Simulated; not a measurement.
# BClGeH5N: rigid scan of one bond length, by script

How does the energy of BClGeH5N change as one bond is stretched? The task is a rigid scan of one bond length, for BClGeH5N.

All numbers are computed with the Python package of the program. Level of theory: MP2/def2-SVP.

**1. The system**

Bond lengths: N1–B2 1.467 Å, B2–Cl3 1.811 Å, B2–Ge4 1.955 Å, N1–H5 1.085 Å, N1–H6 1.099 Å, Ge4–H7 1.541 Å, Ge4–H8 1.568 Å, Ge4–H9 1.627 Å. Angles: N1–B2–Cl3 118.3°, N1–B2–Ge4 123.1°, Cl3–B2–Ge4 118.6°, B2–N1–H5 109.1°, B2–N1–H6 108.8°, H5–N1–H6 102.8°, B2–Ge4–H7 112.5°, B2–Ge4–H8 109.3°, B2–Ge4–H9 109.8°, H7–Ge4–H8 109.5°, H7–Ge4–H9 108.0°, H8–Ge4–H9 107.6°.

The script holds or builds the structure itself.

**2. The code**

scan.py

```python
"""Stretching a bond of BClGeH5N, the rest held rigid."""

import dft
import numpy as np

GEOMETRY = """
N     0.50590    1.52750   -0.73730
B     0.81110    0.26440   -0.05690
Cl    2.54340   -0.11860    0.30690
Ge   -0.56010   -1.03380    0.45030
H    -0.05690    1.31730   -1.64030
H    -0.21350    2.09230   -0.12830
H     0.03180   -2.27630    1.14430
H    -1.35290   -1.47580   -0.82850
H    -1.62020   -0.34330    1.47280
"""


def main() -> None:
    molecule = dft.Crystal.molecule()
    for line in GEOMETRY.strip().splitlines():
        symbol, *xyz = line.split()
        molecule = molecule.atom(symbol, [float(v) for v in xyz])

    symbols = [site.symbol for site in molecule.cartesian_sites]
    start = np.array([site.position_ang for site in molecule.cartesian_sites])
    axis = (start[3] - start[1]) / np.linalg.norm(start[3] - start[1])
    moving = [3, 6, 7, 8]
    lengths, energies = [1.721, 1.799, 1.877, 1.955, 2.033, 2.112, 2.19, 2.307], []
    for length in lengths:
        xyz = start.copy()
        xyz[moving] += (length - np.linalg.norm(start[3] - start[1])) * axis
        point = dft.Crystal.molecule()
        for symbol, xyz in zip(symbols, xyz):
            point = point.atom(symbol, xyz.tolist())
        calculation = (
            point.calculation()
            .basis(gaussian="def2-SVP")
            .correlation("mp2")
            .scf(lower_state_search="standard")
        )
        summary = calculation.run(threads=1).report
        energies.append(summary["free_energy_ev"])
        print(f"r = {length:6.3f} A  E = {energies[-1]:.5f} eV  <S^2> = {abs(summary['mean_field']['state']['spin_squared']):.3f}")

    # quartic fit about the minimum
    fit = np.polynomial.Polynomial.fit(lengths, np.array(energies) - min(energies), 4).convert()
    roots = [r.real for r in fit.deriv().roots() if abs(r.imag) < 1e-9 and fit.deriv(2)(r.real) > 0]
    r_e = min(roots, key=lambda r: abs(r - lengths[int(np.argmin(energies))]))
    print(f"minimum of the fit at {r_e:.4f} A, force constant {fit.deriv(2)(r_e):.2f} eV/A^2")


if __name__ == "__main__":
    main()
```

**3. The input behind the calls**

The package turns the script's settings into the engine's input (first run):

```yaml
crystal:
  periodic: [false, false, false]
  atoms:
    - { symbol: "N", position_ang: [0.5059, 1.5275, -0.7373] }
    - { symbol: B, position_ang: [0.8111, 0.2644, -0.0569] }
    - { symbol: Cl, position_ang: [2.5434, -0.1186, 0.3069] }
    - { symbol: Ge, position_ang: [-0.39586006751164415, -0.8783038795533958, 0.3895484730468975] }
    - { symbol: H, position_ang: [-0.0569, 1.3173, -1.6403] }
    - { symbol: H, position_ang: [-0.2135, 2.0923, -0.1283] }
    - { symbol: H, position_ang: [0.1960399324883559, -2.120803879553396, 1.0835484730468976] }
    - { symbol: H, position_ang: [-1.188660067511644, -1.320303879553396, -0.8892515269531025] }
    - { symbol: H, position_ang: [-1.4559600675116442, -0.1878038795533958, 1.4120484730468976] }
basis:
  gaussian:
    orbitals: def2-SVP
correlation:
  method: mp2
scf:
  lower_state_search: standard
```

**4. The run**

Run with:

```bash
$ python scan.py
```

The log of the run:

```text
r =  1.721 A  E = -71213.36309 eV  <S^2> = 0.000
r =  1.799 A  E = -71214.01337 eV  <S^2> = 0.000
r =  1.877 A  E = -71214.43229 eV  <S^2> = 0.000
r =  1.955 A  E = -71214.67698 eV  <S^2> = 0.000
r =  2.033 A  E = -71214.79128 eV  <S^2> = 0.000
r =  2.112 A  E = -71214.80853 eV  <S^2> = 0.000
r =  2.190 A  E = -71214.75423 eV  <S^2> = 0.000
r =  2.307 A  E = -71214.58153 eV  <S^2> = 0.000
minimum of the fit at 2.0882 A, force constant 12.43 eV/A^2
```

Wall time 11 s (1 thread of Intel Xeon 6975P-C (Granite Rapids), shared host); peak memory 0.27 GiB.

**5. What changed from run to run**

The engine's inputs for some of the other runs:

Run 6, against run 1:

```diff
@@ -7 +7 @@
-    - { symbol: Ge, position_ang: [-0.39586006751164415, -0.8783038795533958, 0.3895484730468975] }
+    - { symbol: Ge, position_ang: [-0.6700735401421223, -1.137918764449025, 0.4909786607060125] }
@@ -10,3 +10,3 @@
-    - { symbol: H, position_ang: [0.1960399324883559, -2.120803879553396, 1.0835484730468976] }
-    - { symbol: H, position_ang: [-1.188660067511644, -1.320303879553396, -0.8892515269531025] }
-    - { symbol: H, position_ang: [-1.4559600675116442, -0.1878038795533958, 1.4120484730468976] }
+    - { symbol: H, position_ang: [-0.07817354014212219, -2.380418764449025, 1.1849786607060127] }
+    - { symbol: H, position_ang: [-1.4628735401421222, -1.579918764449025, -0.7878213392939875] }
+    - { symbol: H, position_ang: [-1.7301735401421223, -0.44741876444902495, 1.5134786607060127] }
```

Run 7, against run 1:

```diff
@@ -7 +7 @@
-    - { symbol: Ge, position_ang: [-0.39586006751164415, -0.8783038795533958, 0.3895484730468975] }
+    - { symbol: Ge, position_ang: [-0.724775972022371, -1.1897089460906083, 0.511212815788905] }
@@ -10,3 +10,3 @@
-    - { symbol: H, position_ang: [0.1960399324883559, -2.120803879553396, 1.0835484730468976] }
-    - { symbol: H, position_ang: [-1.188660067511644, -1.320303879553396, -0.8892515269531025] }
-    - { symbol: H, position_ang: [-1.4559600675116442, -0.1878038795533958, 1.4120484730468976] }
+    - { symbol: H, position_ang: [-0.13287597202237092, -2.4322089460906082, 1.205212815788905] }
+    - { symbol: H, position_ang: [-1.517575972022371, -1.6317089460906082, -0.7675871842110951] }
+    - { symbol: H, position_ang: [-1.784875972022371, -0.4992089460906082, 1.533712815788905] }
```

Run 8, against run 1:

```diff
@@ -7 +7 @@
-    - { symbol: Ge, position_ang: [-0.39586006751164415, -0.8783038795533958, 0.3895484730468975] }
+    - { symbol: Ge, position_ang: [-0.8068296198427443, -1.2673942185529832, 0.5415640484132438] }
@@ -10,3 +10,3 @@
-    - { symbol: H, position_ang: [0.1960399324883559, -2.120803879553396, 1.0835484730468976] }
-    - { symbol: H, position_ang: [-1.188660067511644, -1.320303879553396, -0.8892515269531025] }
-    - { symbol: H, position_ang: [-1.4559600675116442, -0.1878038795533958, 1.4120484730468976] }
+    - { symbol: H, position_ang: [-0.21492961984274417, -2.5098942185529833, 1.2355640484132437] }
+    - { symbol: H, position_ang: [-1.5996296198427442, -1.7093942185529831, -0.7372359515867563] }
+    - { symbol: H, position_ang: [-1.8669296198427443, -0.5768942185529832, 1.5640640484132438] }
```

Lines on the test bed's own set-up are left out of the output.

**6. The runs side by side**

One row for each of the 8 runs:

| run | distance (Å) | energy from run 6 (eV) | iterations in all | CPU time (s) |
| --- | --- | --- | --- | --- |
| 1 | 1.72 | 1.4454 | 14 | 1.4 |
| 2 | 1.80 | 0.7952 | 14 | 1.3 |
| 3 | 1.88 | 0.3762 | 14 | 1.3 |
| 4 | 1.96 | 0.1316 | 14 | 1.3 |
| 5 | 2.03 | 0.0172 | 14 | 1.4 |
| 6 | 2.11 | 0.0000 | 14 | 1.3 |
| 7 | 2.19 | 0.0543 | 14 | 1.4 |
| 8 | 2.31 | 0.2270 | 14 | 1.3 |

**7. What came out**

| quantity | value |
| --- | --- |
| bond length at the fit's minimum | 2.0882 Å |
| runs compared | 8 |
| range of energy | 1.445 eV |
| lowest point, distance (Å) | 2.11 |

The lowest point, at 2.11, lies inside the range. The ends stand 1.45 and 0.227 eV above it. Caveats:
- The rest of the molecule is held rigid at a force-field or estimated start geometry, and the basis set is modest; single-reference methods fail as a bond breaks.
- The orbitals are restricted, so S² is zero by construction.
